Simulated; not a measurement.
# MgZn6: a trial structure relaxed

Aim: relax a trial structure of MgZn6 and see where it ends.

Method: DFT PBE, scalar-relativistic, plane waves, PAW.

## Step 1: The starting structure

The structure is cubic, space group Pm-3m (No. 221). The conventional cell has a = 4.748 Å, b = 4.748 Å, c = 4.748 Å, α = 90.00°, β = 90.00°, γ = 90.00°. Mg (site symmetry m-3m) has 24 Zn at 3.50 Å as nearest neighbours. Zn (site symmetry 4mm) is surrounded by 5 Zn at 1.97 Å.

As a file:

```xyz
7
Lattice="4.7482 0.0000 0.0000 0.0000 4.7482 0.0000 0.0000 0.0000 4.7482" Properties=species:S:1:pos:R:3 pbc="T T T"
Mg    0.0000    0.0000    0.0000
Zn    0.9829    2.3741    2.3741
Zn    2.3741    0.9829    2.3741
Zn    3.7653    2.3741    2.3741
Zn    2.3741    3.7653    2.3741
Zn    2.3741    2.3741    0.9829
Zn    2.3741    2.3741    3.7653
```

Recipe of the guess: species swapped into a database cell of YbB6 (Pm-3m, No. 221), with Mg on the Yb sites and Zn on the B sites. Lengths come from tabulated atomic sizes and are only a guess.

## Step 2: The guess as it stands, on a coarse mesh

input.yaml reads:

```yaml
crystal:
  lattice:
    - [4.74815604, 0.0, 0.0]
    - [0.0, 4.74815604, 0.0]
    - [0.0, 0.0, 4.74815604]
  atoms:
    - { symbol: Mg, position: [0.0, 0.0, 0.0] }
    - { symbol: Zn, position: [0.207, 0.5, 0.5] }
    - { symbol: Zn, position: [0.5, 0.207, 0.5] }
    - { symbol: Zn, position: [0.793, 0.5, 0.5] }
    - { symbol: Zn, position: [0.5, 0.793, 0.5] }
    - { symbol: Zn, position: [0.5, 0.5, 0.207] }
    - { symbol: Zn, position: [0.5, 0.5, 0.793] }
basis:
  ecutwfc: 420
kpoints:
  mp_grid: { grid: [4, 4, 4] }
hamiltonian:
  xc: pbe
scf:
  occupations: { method: gaussian, width: 0.1 }
  lower_state_search: "off"
output:
  forces: true
  stress: true
  eigenvalues: true
```

Run with:

```bash
$ dft run input.yaml --threads 1 --pin off --max-ram 2048MiB --backend cpu --events-out ev --progress --plain --runs-dir out
```

What it wrote, cut to the lines that bear on the results:

```text
[...]
SCF converged after 8 iterations
Free energy (F): -21815.843731 eV
[...]
E sigma→0 (E₀):  -21815.836376 eV
Entropy (-TS):   -0.014710 eV (-2.101 meV/atom)
Fermi energy:    11.186680 eV
[...]
--- Forces (eV/Å), atoms counted from 1 ---
  atom   1  Mg    -0.00000000    -0.00000000     0.00000000
  atom   2  Zn   -12.74835753    -0.00000000     0.00000000
  atom   3  Zn     0.00000000   -12.74835753     0.00000000
  atom   4  Zn    12.74835753     0.00000000     0.00000000
  atom   5  Zn    -0.00000000    12.74835753     0.00000000
  atom   6  Zn    -0.00000000     0.00000000   -12.74835753
  atom   7  Zn    -0.00000000    -0.00000000    12.74835753
[...]
--- Stress (GPa, compression-positive) ---
       95.377787      -0.000000       0.000000
       -0.000000      95.377787       0.000000
        0.000000       0.000000      95.377787
  P = ⅓ Tr σ = 95.3778 GPa (953.778 kbar)
--- Band table (eV; the first three rows and the last of 10) ---
[...]
```

It took 4.2 s on 1 thread of Intel Xeon Platinum 8488C (Sapphire Rapids), shared host; peak memory 0.43 GiB.

The probe gives pressure 95.4 GPa, largest force 12.75 eV/Å, gap on this mesh none (metal). A guess like this is first relaxed loosely on the coarse mesh.

(Part 1 of 4 ends here.)
